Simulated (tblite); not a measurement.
# GFN2-xTB run of [B5SiH7]2− ([closo-1-(SiH3)B5H4]2-)

We compute a geometry optimisation of [B5SiH7]2− ([closo-1-(SiH3)B5H4]2-). 

The calculation is run with tblite 0.8.0.

9 further runs of the same task are left out: 6 that didn't finish, 3 set aside as unsound or not needed.

## Step 1: Starting point

The species is [B5SiH7]2− (13 atoms), meant as a singlet with charge -2. The shape is that of a GFN2-xTB optimisation. The run starts from this shape.

Bond lengths: B1–B3 1.666 Å, B2–B3 1.666 Å, B1–B4 1.634 Å, B2–B4 1.635 Å, B3–B5 1.664 Å, B4–B5 1.637 Å, B3–Si8 1.890 Å, B1–H6 1.248 Å, B2–H7 1.248 Å, Si8–H9 1.623 Å, Si8–H10 1.621 Å, Si8–H11 1.619 Å, B4–H12 1.264 Å, B5–H13 1.249 Å. Some angles: B1–B3–B2 66.7°, B1–B3–B5 66.7°, B1–B3–Si8 140.5°, B2–B3–B5 66.7°, B2–B3–Si8 140.7°, B5–B3–Si8 140.7°, B3–B1–B4 100.4°, B3–B2–B4 100.3°, B1–B4–B2 68.1°, B1–B4–B5 68.0°.

## Step 2: A structure relaxation at GFN2-xTB

start.xyz reads:

```xyz
13

B     -0.477980     0.114840     1.362000
B      0.062450    -1.376800     0.447310
B      0.179740     0.166340    -0.168320
B     -1.352000    -1.262250     1.259760
B     -1.378970    -0.414920    -0.140220
H     -0.335580     0.907750     2.314750
H      0.837870    -2.345970     0.321000
Si     1.323650     1.233970    -1.228970
H      0.911170     2.711210    -1.759820
H      1.869860     0.768150    -2.682450
H      2.786650     1.721720    -0.736960
H     -2.117590    -1.974470     1.969050
H     -2.309270    -0.249590    -0.957140
```

xtb_job.py reads:

```python
import json
import numpy as np
from tblite.interface import Calculator
from tblite.interface import symbols_to_numbers
from scipy.optimize import minimize

symbols = list(map(str, np.loadtxt("start.xyz", skiprows=2, usecols=0, dtype=str, ndmin=1)))
numbers = np.array(symbols_to_numbers(symbols))
positions = np.loadtxt("start.xyz", skiprows=2, usecols=(1, 2, 3), ndmin=2) / 0.529177210903

calc = Calculator("GFN2-xTB", numbers, positions, charge=-2, uhf=0)
calc.set("verbosity", 0)
calc.set("accuracy", 0.01)
last, frames, energies, grads = [None], [], [], []

def fun(x):
    calc.update(x.reshape(-1, 3))
    last[0] = calc.singlepoint(last[0])
    return float(last[0].get('energy')), last[0].get('gradient').ravel()

def show(x):
    e, g = fun(x)
    frames.append(x.reshape(-1, 3).tolist())
    energies.append(e)
    grads.append(g.reshape(-1, 3).tolist())
    print(f"{len(energies) - 1:4d} {e:16.9f} {np.abs(g).max():12.3e} {np.linalg.norm(g):12.3e}")

print("step      energy/Eh       max grad     grad norm")
show(positions.ravel())
opt = minimize(fun, positions.ravel(), jac=True, method="BFGS", callback=show, options={"gtol": 3e-05, "maxiter": 500})
print("converged:", opt.success, "-", opt.message)
fun(opt.x)
wfn = last[0]
final = opt.x.reshape(-1, 3)
print("final geometry (angstrom)")
for s, p in zip(symbols, final * 0.529177210903):
    print(f"{s:<2} {p[0]:12.6f} {p[1]:12.6f} {p[2]:12.6f}")
print(f"Total energy: {wfn.get('energy'):.8f} Eh")
eps = np.atleast_2d(wfn.get("orbital-energies")) * 27.211386
occ = np.atleast_2d(wfn.get("orbital-occupations"))
filled = occ.sum(axis=0) if eps.shape[0] == 1 else occ[0]
homo = np.nonzero(filled > 0.5)[0].max()
print("  MO   occupation   energy/eV")
for i in range(max(0, homo - 4), min(eps.shape[1], homo + 5)):
    print(f"{i + 1:4d} {filled[i]:10.4f} {eps[0, i]:12.4f}")
mu = wfn.get("dipole") * 2.541746
print(f"Dipole moment: {np.linalg.norm(mu):.4f} D, components " + " ".join(f"{c:.4f}" for c in mu))
q = wfn.get("charges")
print("Charges:", " ".join(f"{s}{i + 1}={c:+.4f}" for i, (s, c) in enumerate(zip(symbols, q))))
out = {k: np.asarray(wfn.get(k)).tolist() for k in ("energy", "gradient", "charges", "dipole", "orbital-energies", "orbital-occupations")}
out.update(symbols=symbols, positions=(positions * 0.529177210903).tolist(), final=final.tolist(), frames=frames, step_energies=energies, grads=grads, success=bool(opt.success))
json.dump(out, open("results.json", "w"))
```

On the command line:

```
$ python xtb_job.py
```

The log of the run:

```text
step      energy/Eh       max grad     grad norm
   0    -11.536602772    2.653e-04    7.425e-04
   1    -11.536603257    2.226e-04    5.845e-04
   2    -11.536604011    1.420e-04    4.312e-04
   3    -11.536604592    1.827e-04    4.831e-04
   4    -11.536604851    1.352e-04    4.401e-04
   5    -11.536605187    1.312e-04    3.132e-04
   6    -11.536605341    1.284e-04    2.892e-04
   7    -11.536605513    1.796e-04    3.224e-04
   8    -11.536605703    1.676e-04    3.461e-04
   9    -11.536605913    1.410e-04    3.102e-04
  10    -11.536606058    1.057e-04    2.330e-04
  11    -11.536606140    8.047e-05    1.912e-04
  12    -11.536606201    9.730e-05    1.946e-04
  13    -11.536606282    1.140e-04    2.278e-04
  14    -11.536606399    1.543e-04    2.683e-04
  15    -11.536606534    1.330e-04    2.717e-04
  16    -11.536606648    8.588e-05    2.410e-04
  17    -11.536606746    9.049e-05    2.396e-04
  18    -11.536606872    1.303e-04    2.974e-04
  19    -11.536607073    2.111e-04    3.935e-04
  20    -11.536607386    2.541e-04    4.781e-04
  21    -11.536607794    2.106e-04    4.911e-04
  22    -11.536608132    1.553e-04    4.322e-04
  23    -11.536608475    1.538e-04    4.309e-04
  24    -11.536608854    2.251e-04    5.262e-04
  25    -11.536609435    3.130e-04    6.604e-04
  26    -11.536610214    3.276e-04    7.201e-04
  27    -11.536611043    2.611e-04    6.531e-04
  28    -11.536611731    2.380e-04    5.820e-04
  29    -11.536612345    2.622e-04    6.152e-04
  30    -11.536613090    2.689e-04    7.283e-04
  31    -11.536614211    3.444e-04    8.928e-04
  32    -11.536615932    4.534e-04    1.075e-03
  33    -11.536618293    4.351e-04    1.186e-03
  34    -11.536620782    4.777e-04    1.092e-03
  35    -11.536622559    3.616e-04    8.286e-04
  36    -11.536623524    2.972e-04    6.352e-04
  37    -11.536624177    2.472e-04    5.789e-04
  38    -11.536624781    2.018e-04    5.617e-04
  39    -11.536625272    1.869e-04    4.777e-04
  40    -11.536625588    1.224e-04    3.682e-04
  41    -11.536625805    1.082e-04    3.444e-04
  42    -11.536626042    1.408e-04    3.953e-04
  43    -11.536626357    1.470e-04    4.562e-04
  44    -11.536626722    1.629e-04    4.629e-04
  45    -11.536627088    1.767e-04    4.493e-04
  46    -11.536627480    1.992e-04    4.936e-04
  47    -11.536627988    2.840e-04    5.782e-04
  48    -11.536628590    2.767e-04    5.827e-04
  49    -11.536629074    1.562e-04    4.385e-04
  50    -11.536629340    1.211e-04    3.298e-04
  51    -11.536629533    1.145e-04    3.567e-04
  52    -11.536629827    2.127e-04    4.680e-04
  53    -11.536630292    2.852e-04    5.781e-04
  54    -11.536630962    2.876e-04    5.999e-04
  55    -11.536631494    2.248e-04    5.044e-04
  56    -11.536631924    1.792e-04    4.665e-04
  57    -11.536632357    2.538e-04    5.343e-04
  58    -11.536632965    2.787e-04    6.140e-04
  59    -11.536633646    2.255e-04    5.507e-04
  60    -11.536634111    1.440e-04    3.431e-04
  61    -11.536634303    9.665e-05    2.427e-04
  62    -11.536634401    8.438e-05    2.416e-04
  63    -11.536634526    8.751e-05    2.441e-04
  64    -11.536634699    7.660e-05    2.109e-04
  65    -11.536634867    5.332e-05    1.605e-04
  66    -11.536634965    4.988e-05    1.471e-04
  67    -11.536635008    4.865e-05    1.398e-04
  68    -11.536635036    4.502e-05    1.175e-04
  69    -11.536635079    3.580e-05    8.613e-05
  70    -11.536635130    3.464e-05    8.907e-05
  71    -11.536635165    3.803e-05    8.617e-05
  72    -11.536635179    2.313e-05    5.869e-05
converged: True - Optimization terminated successfully.
final geometry (angstrom)
B     -0.505580     0.134027     1.350236
B      0.080925    -1.364652     0.476784
B      0.179686     0.167785    -0.166852
B     -1.352080    -1.262124     1.258105
B     -1.368905    -0.444010    -0.157749
H     -0.400685     0.948015     2.291431
H      0.878647    -2.321125     0.386066
Si     1.322318     1.234539    -1.230536
H      0.983630     2.767527    -1.624822
H      1.737052     0.842995    -2.744768
H      2.844917     1.585649    -0.809492
H     -2.116479    -1.975771     1.969451
H     -2.283446    -0.312875    -0.997864
Total energy: -11.53663518 Eh
  MO   occupation   energy/eV
  10     2.0000       0.9212
  11     2.0000       1.2520
  12     2.0000       1.2525
  13     2.0000       2.2527
  14     2.0000       2.2533
  15     0.0000       4.6633
  16     0.0000       4.6638
  17     0.0000       6.9651
  18     0.0000       7.1192
Dipole moment: 1.1781 D, components -0.7111 -0.6665 0.6618
Charges: B1=+0.0610 B2=+0.0611 B3=-0.1231 B4=-0.0137 B5=+0.0610 H6=-0.3285 H7=-0.3285 Si8=+0.3916 H9=-0.3666 H10=-0.3662 H11=-0.3664 H12=-0.3534 H13=-0.3285
```

Run time: 2.9 s. Hardware: 1 thread of Intel Xeon at 2.50GHz (Skylake/Cascade Lake), shared host; peak memory 0.081 GiB.

Step by step:

```
step  energy from the first frame kept (eV)  largest force (eV/Å)
   0                                 0.0000                0.0149
   3                                 0.0000                0.0109
   6                                -0.0001                0.0069
   9                                -0.0001                0.0101
  12                                -0.0001                0.0056
  15                                -0.0001                0.0093
  18                                -0.0001                0.0085
  21                                -0.0001                0.0128
  24                                -0.0002                0.0160
  27                                -0.0002                0.0163
  30                                -0.0003                0.0157
  33                                -0.0004                0.0328
  36                                -0.0006                0.0176
  39                                -0.0006                0.0130
  42                                -0.0006                0.0094
  45                                -0.0007                0.0119
  48                                -0.0007                0.0161
  51                                -0.0007                0.0079
  54                                -0.0008                0.0165
  57                                -0.0008                0.0137
  60                                -0.0009                0.0088
  63                                -0.0009                0.0060
  66                                -0.0009                0.0037
  69                                -0.0009                0.0020
  72                                -0.0009                0.0012
```

After the run. Bond lengths: B1–B3 1.665 Å, B2–B3 1.665 Å, B1–B4 1.635 Å, B2–B4 1.635 Å, B3–B5 1.665 Å, B4–B5 1.635 Å, B3–Si8 1.891 Å, B1–H6 1.249 Å, B2–H7 1.249 Å, Si8–H9 1.619 Å, Si8–H10 1.618 Å, Si8–H11 1.618 Å, B4–H12 1.265 Å, B5–H13 1.249 Å. Some angles: B1–B3–B2 66.7°, B1–B3–B5 66.7°, B1–B3–Si8 140.6°, B2–B3–B5 66.7°, B2–B3–Si8 140.6°, B5–B3–Si8 140.6°, B3–B1–B4 100.3°, B3–B2–B4 100.3°, B1–B4–B2 68.1°, B1–B4–B5 68.1°.

## Step 3: Results

Level: GFN2-xTB.

```
               quantity         value
total energy at the end  -11.53664 Eh
            HOMO energy       2.25 eV
            LUMO energy       4.66 eV
          HOMO–LUMO gap       2.41 eV
```

What this shows: At the final geometry: Bond lengths: B1–B3 1.665 Å, B2–B3 1.665 Å, B1–B4 1.635 Å, B2–B4 1.635 Å, B3–B5 1.665 Å, B4–B5 1.635 Å, B3–Si8 1.891 Å, B1–H6 1.249 Å, B2–H7 1.249 Å, Si8–H9 1.619 Å, Si8–H10 1.618 Å, Si8–H11 1.618 Å, B4–H12 1.265 Å, B5–H13 1.249 Å. Some angles: B1–B3–B2 66.7°, B1–B3–B5 66.7°, B1–B3–Si8 140.6°, B2–B3–B5 66.7°, B2–B3–Si8 140.6°, B5–B3–Si8 140.6°, B3–B1–B4 100.3°, B3–B2–B4 100.3°, B1–B4–B2 68.1°, B1–B4–B5 68.1°. The optimisation took 72 steps and changed the energy by -0.001 eV. Mulliken charges run from -0.37 on H9 to +0.39 on Si8. The HOMO lies at positive energy, 2.25 eV: the electron is unbound at this level or held by a compact basis; values depend on the basis.
